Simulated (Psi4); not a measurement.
**wB97X/def2-SVPD run of GaH2ClO (SMILES [OH][GaH][Cl])**

Aim: the vertical singlet–triplet gap of GaH2ClO at wB97X/def2-SVPD, from 2 runs. 

The results are computed with Psi4 1.11.

### 1 The structure to begin with

GaH2ClO has 5 atoms, charge 0, and is taken as a singlet. SMILES: `[OH][GaH][Cl]`. The coordinates come from a PBE0-D4/def2-TZVP relaxation. This is one conformer, not always the lowest.

Bond lengths: O1–Ga2 1.772 Å, Ga2–Cl3 2.145 Å, O1–H4 0.960 Å, Ga2–H5 1.541 Å. Angles: O1–Ga2–Cl3 115.0°, O1–Ga2–H5 122.5°, Cl3–Ga2–H5 122.5°, Ga2–O1–H4 113.5°.

### 2 A single-point energy at wB97X/def2-SVPD

Contents of job.json:

```json
{
 "schema_name": "qcschema_input",
 "schema_version": 1,
 "molecule": {
  "schema_name": "qcschema_molecule",
  "schema_version": 2,
  "symbols": ["O", "Ga", "Cl", "H", "H"],
  "geometry": [-2.17772039, 0.97509868, -0.93900491, 0.88817128, 0.39325201, 0.27627796, 1.75272098, -3.50846552, 0.9535558, -3.160189, -0.53252482, -1.17597657, 2.79150343, 2.53336684, 0.80672408],
  "molecular_charge": 0,
  "molecular_multiplicity": 1,
  "fix_symmetry": "c1",
  "fix_com": true,
  "fix_orientation": true
 },
 "driver": "energy",
 "model": {
  "method": "wb97x",
  "basis": "def2-SVPD"
 },
 "keywords": {
  "reference": "rks",
  "puream": true,
  "e_convergence": 1e-09,
  "d_convergence": 1e-08,
  "scf_type": "pk",
  "dft_radial_points": 99,
  "dft_spherical_points": 590,
  "scf_properties": ["MAYER_INDICES", "WIBERG_LOWDIN_INDICES", "MULLIKEN_CHARGES"]
 }
}
```

Command:

```sh
$ psi4 --qcschema job.json -n 1 --memory 2200MB
```

stdout (excerpt; [...] marks lines left out):

```text
[...]
  Running in c1 symmetry.
[...]
  Nuclear repulsion =  255.054728156434294
[...]
  Multiplicity = 1
[...]
  Nalpha       = 29
  Nbeta        = 29
[...]
    Number of basis functions: 104
[...]
   @RKS iter   1: -2459.42906226081914   -2.06654e+00   2.46323e-02 DIIS/ADIIS
[...]
   @RKS iter  13: -2461.15457890237531   -1.68257e-11   4.26505e-09 DIIS
[...]
    Orbital Energies [Eh]
    ---------------------
    Doubly Occupied:
       1A   -372.392804     2A   -101.475848     3A    -45.977390
       4A    -40.746341     5A    -40.742604     6A    -40.741302
       7A    -19.218375     8A     -9.546625     9A     -7.311922
      10A     -7.306792    11A     -7.305963    12A     -5.645051
      13A     -3.939454    14A     -3.931280    15A     -3.927433
      16A     -1.114545    17A     -1.005607    18A     -0.994249
      19A     -0.991056    20A     -0.990958    21A     -0.980871
      22A     -0.926054    23A     -0.629943    24A     -0.548031
      25A     -0.480767    26A     -0.454290    27A     -0.449598
      28A     -0.430087    29A     -0.422677
[...]
  @RKS Final Energy: -2461.15457890237531
   => Energetics <=
    Nuclear Repulsion Energy =            255.0547281564342939
    One-Electron Energy =               -3931.6366799173897562
    Two-Electron Energy =                1302.8637588150393185
    DFT Exchange-Correlation Energy =     -87.4363859564590769
    Empirical Dispersion Energy =           0.0000000000000000
    VV10 Nonlocal Energy =                  0.0000000000000000
    Total Energy =                      -2461.1545789023748512
[...]
 Multipole Moments:
 ------------------------------------------------------------------------------------
     Multipole            Electronic (a.u.)      Nuclear  (a.u.)        Total (a.u.)
 ------------------------------------------------------------------------------------
 L = 1.  Multiply by 2.5417464519 to convert [e a0] to [Debye]
 Dipole X            :        -39.4709404           39.5391176            0.0681773
 Dipole Y            :         37.8777058          -37.6514701            0.2262358
 Dipole Z            :        -16.8878994           16.8937736            0.0058742
 Magnitude           :                                                    0.2363584
[...]
  Mulliken Charges: (a.u.)
   Center  Symbol    Alpha    Beta     Spin     Total
       1     O     4.31708  4.31708  0.00000 -0.63416
       2    GA    14.98468 14.98468  0.00000  1.03063
       3    CL     8.78161  8.78161  0.00000 -0.56321
       4     H     0.41975  0.41975  0.00000  0.16050
       5     H     0.49688  0.49688  0.00000  0.00624
   Total alpha = 29.00000, Total beta = 29.00000, Total charge = -0.00000
  Mayer Bond Indices:
[...]
```

The result, in JSON:

```text
{
 "driver": "energy",
 "model": {
  "method": "wb97x",
  "basis": "def2-SVPD"
 },
 "success": true,
 "return_result": -2461.1545789023753,
 "properties": {
  "calcinfo_nbasis": 104,
  "calcinfo_nmo": 104,
  "calcinfo_nalpha": 29,
  "calcinfo_nbeta": 29,
  "calcinfo_natom": 5,
  "nuclear_repulsion_energy": 255.0547281564343,
  "return_energy": -2461.1545789023753,
  "scf_one_electron_energy": -3931.6366799173898,
  "scf_two_electron_energy": 1302.8637588150393,
  "scf_xc_energy": -87.43638595645908,
  "scf_dipole_moment": [0.0681772750386358, 0.2262357762026781, 0.005874219152236293],
  "scf_total_energy": -2461.1545789023753,
  "scf_iterations": 13
 }
}
```

Run time: 25 s. Hardware: 1 thread of Intel Xeon Platinum 8375C at 2.90GHz (Ice Lake), shared host; peak memory 0.92 GiB.

### 3 The triplet: energy and forces at U-wB97X/def2-SVPD

Contents of calc.inp:

```
memory 2200 mb

molecule geom {
  0 3
  O     -2.17772039     0.97509868    -0.93900491
  Ga     0.88817128     0.39325201     0.27627796
  Cl     1.75272098    -3.50846552     0.95355580
  H     -3.16018900    -0.53252482    -1.17597657
  H      2.79150343     2.53336684     0.80672408
  units bohr
  symmetry c1
}

set basis def2-SVPD
set reference uks
set puream true
set e_convergence 1e-09
set d_convergence 1e-08
set scf_type pk
set dft_radial_points 99
set dft_spherical_points 590
set maxiter 100

e, wfn = gradient("wb97x", return_wfn=True)
oeprop(wfn, "WIBERG_LOWDIN_INDICES", "QUADRUPOLE", "MAYER_INDICES", title="WB97X")
```

Command:

```sh
$ psi4 -n 1 calc.inp calc.out
```

calc.out (excerpt; [...] marks lines left out):

```text
[...]
  Running in c1 symmetry.
[...]
  Nuclear repulsion =  255.054728156434265
[...]
  Multiplicity = 3
[...]
  Nalpha       = 30
  Nbeta        = 28
[...]
    Number of basis functions: 104
[...]
   @UKS iter   1: -2458.87448285121673   -1.51196e+00   2.54728e-02 ADIIS/DIIS
[...]
   @UKS iter  33: -2460.90009026454209   -2.33740e-10   7.74356e-09 DIIS
[...]
   @S^2 Observed:                2.011012323E+00
[...]
  @UKS Final Energy: -2460.90009026454209
   => Energetics <=
    Nuclear Repulsion Energy =            255.0547281564342654
    One-Electron Energy =               -3930.6772499261051053
    Two-Electron Energy =                1302.0810367409444552
    DFT Exchange-Correlation Energy =     -87.3586052358153893
    Empirical Dispersion Energy =           0.0000000000000000
    VV10 Nonlocal Energy =                  0.0000000000000000
    Total Energy =                      -2460.9000902645420865
  UHF NO Occupations:
  HONO-2 :   28  A 1.9968362
  HONO-1 :   29  A 1.0000000
[...]
  -Total Gradient:
     Atom            X                  Y                   Z
    ------   -----------------  -----------------  -----------------
       1        0.028199095046    -0.004761365567     0.011171093985
       2       -0.014664705540    -0.013821201141    -0.004372881680
       3       -0.007139616879     0.019319265957    -0.004419920519
       4        0.002380635988     0.000990189136     0.000787347838
       5       -0.008665456417    -0.001986518018    -0.003100460544
[...]
 Multipole Moments:
 ------------------------------------------------------------------------------------
     Multipole            Electronic (a.u.)      Nuclear  (a.u.)        Total (a.u.)
 ------------------------------------------------------------------------------------
 L = 1.  Multiply by 2.5417464519 to convert [e a0] to [Debye]
 Dipole X            :          2.0662479           -1.9985697            0.0676782
 Dipole Y            :         -0.2515903           -0.5554586           -0.8070489
 Dipole Z            :          0.8053171           -0.7081603            0.0971569
 Magnitude           :                                                    0.8156885
 L = 2.  Multiply by 1.3450342976 to convert [e a0^2] to [Debye ang]
 Quadrupole XX       :       -131.1083911          105.5125313          -25.5958598
 Quadrupole XY       :         78.8655473          -76.2582834            2.6072639
[...]
```

Run time: 99 s. Hardware: 1 thread of Intel Xeon Platinum 8375C at 2.90GHz (Ice Lake), shared host; peak memory 0.92 GiB.

### 4 Results

At wB97X/def2-SVPD:

| quantity | value |
| --- | --- |
| singlet: total energy | -2461.15458 Eh |
| singlet: dipole moment | 0.60 D |
| singlet: HOMO energy | -11.50 eV |
| singlet: LUMO energy | 0.69 eV |
| singlet: HOMO–LUMO gap | 12.19 eV |
| triplet: total energy | -2460.90009 Eh |
| triplet: dipole moment | 2.07 D |
| triplet: HOMO energy (highest over α and β) | -4.95 eV |
| triplet: ⟨S²⟩ | 2.011 |
| triplet: largest force on an atom | 1.579 eV/Å |
| vertical energy of the triplet above the singlet | 6.925 eV |

In words: At this shape the triplet lies 6.92 eV (668 kJ/mol) above the singlet. Mulliken charges (singlet) run from -0.63 on O1 to +1.03 on Ga2; in a basis this large or diffuse they mean little.
